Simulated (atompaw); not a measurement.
**Pseudopotential generation for Tb: PAW (atompaw), PBEsol**

Task: generate the file, and judge it by its logarithmic derivatives, its ghosts and its cutoff.

Program: atompaw 4.2.0.5. Reference atom: PBEsol, scalar-relativistic, spherical and spin-unpolarised. All values are calculated.

3 further runs of the same task are left out: 3 set aside as unsound or not needed.

## 1. Settings

The settings as typed:

* element: terbium (Tb, Z = 65)
* type: PAW
* frozen core: [Kr] 4d10
* valence charge: 19
* reference configuration: 4f9 5s2 5p6 5d0 6s1.5 6p0 (charge +0.5)
* partial waves: 5s (bound): rc 2.72 bohr; 6s (bound): rc 3.00 bohr; 5p (bound): rc 2.10 bohr; 6p (bound, empty): rc 3.00 bohr; 5d (bound, empty): rc 3.00 bohr; 5d channel at 2.5 Ry: rc 3.00 bohr; 4f (bound): rc 0.90 bohr; 4f channel at -0.1 Ry: rc 0.90 bohr
* local potential: troulliermartins scheme with l = 4 at 0.5 Ry, radius 2.10 bohr
* core correction: smooth core density matched at 2.25 bohr
* augmentation charge: sinc compensation charge, radius 2.60 bohr; PAW radius 3.00 bohr; waves and projectors: custom rrkj vanderbiltortho

The nodes and maxima of the atom's own shells, from an earlier all-electron run, set the scale for the radii.

All-electron outer shells of the reference configuration (PBEsol, scalar-relativistic, ld1.x):

| shell | level (eV) | outermost node (bohr) | outermost maximum (bohr) |
| --- | --- | --- | --- |
| 4p | -283.08 | 0.28 | 0.53 |
| 4d | -149.83 | 0.26 | 0.55 |
| 5s | -50.59 | 0.64 | 1.18 |
| 5p | -27.91 | 0.69 | 1.35 |
| 6s | -6.16 | 1.60 | 3.41 |
| 4f | -6.10 | – | 0.56 |
| 5d | -4.01 | 0.78 | 2.07 |
| 6p | -3.18 | 1.94 | 4.48 |

## 2. Generation

File Tb.input:

```
Tb 65
GGA-PBESOL scalarrelativistic loggrid 2001 logderivrange -6 5 276
6 6 5 4 0 0
6 0 1.5
6 1 0
5 2 0
4 3 9
0 0 0
c
c
c
c
v
v
c
c
c
v
v
c
c
v
v
3
3.00 2.60 2.10 2.25
n
n
y
2.5
n
y
-0.1
n
custom rrkj vanderbiltortho sinc
4 0.5 troulliermartins
2.72
3.00
2.10
3.00
3.00
3.00
0.90
0.90
PWSCFOUT
UPFDX 0.0125d0 UPFXMIN -7.d0 UPFZMESH 65.d0
END
```

Command:

```console
$ atompaw < Tb.input > Tb.log
```

The output, the file Tb (summary file):

```text
 Completed calculations for Tb (AE)

 Exchange-correlation type: GGA, Perdew-Burke-Ernzerhof modified (PBEsol)

 Radial integration grid is logarithmic 
 r0 =   1.0423744E-04 h =   6.7754336E-03   n =      2001 rmax =   8.0000000E+01

 Scalar relativistic calculation

 AEatom converged in  52 iterations
   nz     =  65.00
   delta  =       9.539089101659E-17

 All Electron Orbital energies:         
  n  l      occupancy      energy
  1  0      2.0000000E+00 -3.8104592E+03
  2  0      2.0000000E+00 -6.3185922E+02
  3  0      2.0000000E+00 -1.4029814E+02
  4  0      2.0000000E+00 -2.7945165E+01
  5  0      2.0000000E+00 -3.7181184E+00
  6  0      1.5000000E+00 -4.5269911E-01
  2  1      6.0000000E+00 -5.6153069E+02
  3  1      6.0000000E+00 -1.1861366E+02
  4  1      6.0000000E+00 -2.0806129E+01
  5  1      6.0000000E+00 -2.0517443E+00
  6  1      0.0000000E+00 -2.3379322E-01
  3  2      1.0000000E+01 -9.0356173E+01
  4  2      1.0000000E+01 -1.1012174E+01
  5  2      0.0000000E+00 -2.9499848E-01
  4  3      9.0000000E+00 -4.4878075E-01

 Total energy
   Total                    :   -23409.84528035069161

 ---
 Completed calculations for Tb (SC)

 Exchange-correlation type: GGA, Perdew-Burke-Ernzerhof modified (PBEsol)

 Radial integration grid is logarithmic 
 r0 =   1.0423744E-04 h =   6.7754336E-03   n =      2001 rmax =   8.0000000E+01

 Scalar relativistic calculation

 SCatom converged in   2 iterations
   nz     =  65.00
   delta  =       8.632885755050E-17

 Valence Electron Orbital energies:         
  n  l      occupancy      energy
   5  0      2.0000000E+00 -3.7181184E+00
   6  0      1.5000000E+00 -4.5269911E-01
   5  1      6.0000000E+00 -2.0517443E+00
   6  1      0.0000000E+00 -2.3379322E-01
   5  2      0.0000000E+00 -2.9499848E-01
   4  3      9.0000000E+00 -4.4878075E-01

 Total energy
   Total                    :   -23409.84528033843526
   Valence                  :     -720.44551012055183

 PAW parameters: 
       lmax =            3
         rc =    3.0122384962349251     
        irc =         1517
   rc_shape =    2.6127259269756884     
    rc_vloc =    2.1034325529838376     
    rc_core =    2.2508955097862930     
   Vloc: Norm-conserving Troullier-Martins with l= 4;e=   5.0000E-01
   Projector type: RRKJ pseudization + Vanderbilt ortho.
   Sinc^2 compensation charge shape zeroed at   2.6127E+00

 Number of basis functions     8
 No.   n  nodes  l      Energy         Cp coeff         Occ
  1    5    4    0   -0.3718118E+01  0.4764133E+00  0.2000000E+01
  2    6    5    0   -0.4526991E+00  0.3867090E+01  0.1500000E+01
  3    5    3    1   -0.2051744E+01  0.4469872E+00  0.6000000E+01
  4    6    4    1   -0.2337932E+00  0.2457591E+02  0.0000000E+00
  5    5    2    2   -0.2949985E+00  0.2256929E+01  0.0000000E+00
  6  999    3    2    0.2500000E+01  0.4363959E+00  0.0000000E+00
  7    4    0    3   -0.4487807E+00  0.9762943E+03  0.9000000E+01
  8  999    1    3   -0.1000000E+00  0.1422556E+04  0.0000000E+00

 Eigenvalues of overlap operator (in the basis of projectors):
    1        5.01746485E-01
    2        5.88402228E-01
    3        1.95256509E+00
    4        2.06085117E+00
    5        1.49758767E+02
    6        1.65990718E+02
    7        9.85827712E+02
    8        7.92430223E+04

 Orbital leakage outside PAW augmentation regions
   orb  is_core?  %out_of_sphere
   1 0    T           0.00
   2 0    T           0.00
   3 0    T           0.00
   4 0    T           0.00
   5 0    F           0.28
   6 0    F          74.63
   2 1    T          -0.00
   3 1    T           0.00
   4 1    T           0.00
   5 1    F           1.95
   6 1    F          92.00
   3 2    T           0.00
   4 2    T           0.00
   5 2    F          42.14
   4 3    F           0.97

 Summary of PAW energies
   Total valence energy     :   -720.44339823898122
   Smooth energy            :     81.83627423957701
   One center               :   -802.27967247855827
   Smooth kinetic           :    177.62608202330435
   Vloc energy              :    -76.74156498005141
   Smooth exch-corr         :    -21.34204383263223
   One-center xc            :   -482.37295702906886
```

Run time: 15 s. Hardware: 1 thread, shared host.

Partial waves on a coarse radial grid (AE all-electron, PS pseudo):

| r (bohr) | 6s AE | 6s PS | 6p AE | 6p PS |
| --- | --- | --- | --- | --- |
| 0.115 | -0.0296 | 0.0031 | -0.0366 | -0.0008 |
| 0.231 | -0.0647 | 0.0068 | -0.0459 | -0.0031 |
| 0.346 | 0.1184 | 0.0115 | 0.0783 | -0.0067 |
| 0.462 | 0.1547 | 0.0178 | 0.1187 | -0.0113 |
| 0.577 | 0.0573 | 0.0259 | 0.0711 | -0.0164 |
| 0.692 | -0.0757 | 0.0363 | -0.0118 | -0.0215 |
| 0.808 | -0.1851 | 0.0495 | -0.0935 | -0.0261 |
| 0.923 | -0.2483 | 0.0653 | -0.1552 | -0.0295 |
| 1.038 | -0.2663 | 0.0840 | -0.1932 | -0.0311 |
| 1.154 | -0.2473 | 0.1057 | -0.2088 | -0.0303 |
| 1.269 | -0.2016 | 0.1301 | -0.2053 | -0.0267 |
| 1.385 | -0.1381 | 0.1573 | -0.1870 | -0.0198 |
| 1.500 | -0.0656 | 0.1865 | -0.1581 | -0.0095 |
| 1.615 | 0.0107 | 0.2178 | -0.1218 | 0.0046 |
| 1.731 | 0.0874 | 0.2508 | -0.0803 | 0.0224 |
| 1.846 | 0.1600 | 0.2845 | -0.0365 | 0.0437 |
| 1.962 | 0.2282 | 0.3190 | 0.0087 | 0.0683 |
| 2.077 | 0.2896 | 0.3531 | 0.0533 | 0.0956 |
| 2.192 | 0.3444 | 0.3864 | 0.0968 | 0.1252 |
| 2.308 | 0.3928 | 0.4187 | 0.1391 | 0.1568 |
| 2.423 | 0.4341 | 0.4487 | 0.1790 | 0.1890 |
| 2.538 | 0.4690 | 0.4764 | 0.2165 | 0.2215 |
| 2.654 | 0.4983 | 0.5014 | 0.2519 | 0.2540 |
| 2.769 | 0.5219 | 0.5228 | 0.2844 | 0.2850 |
| 2.885 | 0.5406 | 0.5407 | 0.3147 | 0.3147 |
| 3.000 | 0.5546 | 0.5546 | 0.3421 | 0.3421 |

## 3. Does it scatter like the atom?

Taken from the files of the generation run. The phase is arctan(r·u′/u) with u = r·R, unwrapped, with energies in Ry. A pole is an energy at which the radial function vanishes at the test radius. The pseudo phase is shifted by a multiple of π to meet the all-electron one at the reference energy. Levels narrower than the energy grid can be missing from the poles. The last column is the largest difference on the grid between −1 and +1 Ry.

| channel | radius (bohr) | reference (Ry) | poles AE | poles PS | window around the reference with phases within 0.05 rad (Ry) | largest difference near zero (rad) |
| --- | --- | --- | --- | --- | --- | --- |
| s | 3.01 | -0.45 | -3.68, 1.95 | -3.68, 1.26, 3.63 | below 0.7 | 0.062 |
| p | 3.01 | -0.23 | -1.93, 3.21 | -1.93, 1.82 | below 0.4 | 0.214 |
| d | 3.01 | -0.29 | 0.41 | 0.41, 5.00 | the whole range | 0.004 |
| f | 3.01 | -0.45 | -0.41, 3.09 | -0.41, 3.10 | the whole range | 0.001 |

Phases (rad) along the scan:

```csv
E (Ry),p AE,p PS,f AE,f PS
-6.00,1.424,1.422,1.440,1.440
-5.52,1.417,1.414,1.435,1.435
-5.04,1.407,1.405,1.429,1.429
-4.56,1.396,1.393,1.423,1.423
-4.08,1.382,1.379,1.415,1.415
-3.60,1.363,1.359,1.406,1.406
-3.12,1.332,1.328,1.395,1.395
-2.64,1.265,1.260,1.383,1.383
-2.16,0.054,0.039,1.366,1.366
-1.68,-1.713,-1.715,1.344,1.344
-1.20,-1.811,-1.813,1.312,1.312
-0.72,-1.898,-1.900,1.242,1.242
-0.24,-2.039,-2.039,-1.842,-1.842
0.24,-2.380,-2.396,-1.980,-1.980
0.72,-3.393,-3.598,-2.215,-2.214
1.20,-4.213,-4.402,-2.994,-2.994
1.68,-4.474,-4.661,-4.136,-4.135
2.16,-4.590,-4.841,-4.494,-4.493
2.64,-4.657,-5.159,-4.634,-4.633
3.12,-4.704,-6.520,-4.716,-4.715
3.60,-4.743,-7.416,-4.782,-4.780
4.08,-4.780,-7.616,-4.853,-4.848
4.56,-4.819,-7.701,-4.959,-4.946
```

## 4. Plane-wave convergence, by spherical Bessel functions

This step uses the generator's waves and projectors in a separate script. Basis: spherical Bessel functions vanishing at 20 bohr, q² up to the cutoff; potential fixed at the reference.

All-electron valence levels (Ry): 5s -3.7181, 6s -0.4527, 5p -2.0517, 6p -0.2338, 5d -0.2950, 4f -0.4488. The lowest levels of each channel (Ry) by cutoff; the last column sums, over occupied levels, occupation times the distance from the level at 400 Ry. A positive value at high cutoff is not a bound level.

```csv
cutoff (Ry),s #1,s #2,p #1,p #2,d #1,f #1,Σ f·Δε (mRy)
8,-3.7177,-0.4527,-1.7259,-0.2337,-0.2880,0.0163,6140.4
25,-3.7181,-0.4527,-2.0515,-0.2338,-0.2950,0.0163,4185.3
50,-3.7181,-0.4527,-2.0518,-0.2338,-0.2950,0.0162,4183.3
100,-3.7181,-0.4527,-2.0518,-0.2338,-0.2950,-0.0446,3636.0
180,-3.7181,-0.4527,-2.0518,-0.2338,-0.2950,-0.4455,27.5
260,-3.7181,-0.4527,-2.0518,-0.2338,-0.2950,-0.4481,4.1
400,-3.7181,-0.4527,-2.0518,-0.2338,-0.2950,-0.4486,0.0
```

The sum stays within 10 mRy from 260 Ry and within 1 mRy only somewhere over 300 Ry. The sum leaves out empty levels, which can need more. Ghost test: no level below the all-electron spectrum of its channel (s, p, d, f tested).

## 5. Results

| quantity | value |
| --- | --- |
| cutoffs for 10 and 1 mRy, occupied levels | 260 Ry and over 300 Ry |
| bound ghosts | none found |
| largest phase difference near zero energy, channels read | 0.214 rad |
| lowest eigenvalue of the overlap (Bessel basis) | 0.465 (s) |
| share of valence orbitals outside the PAW sphere | 5s 0 %, 6s 75 %, 5p 2 %, 6p 92 %, 5d 42 %, 4f 1 % |
| UPF file | written |

By its cutoff, 260 Ry for the looser tolerance, it is very hard. The tighter tolerance needs over 300 Ry, and converged work needs a cutoff nearer that. The slowest occupied level is 4f: taken alone it needs 260 Ry to come within 1 mRy, against 18 Ry for 5p. No bound ghost shows below the valence levels. Near zero energy the largest phase difference among the channels read is 0.21 rad, in the p channel. In the p channel the atom's pole at 3.21 Ry sits lower, at 1.82 Ry, in the pseudo curve. All of this concerns the isolated atom, not yet a solid.
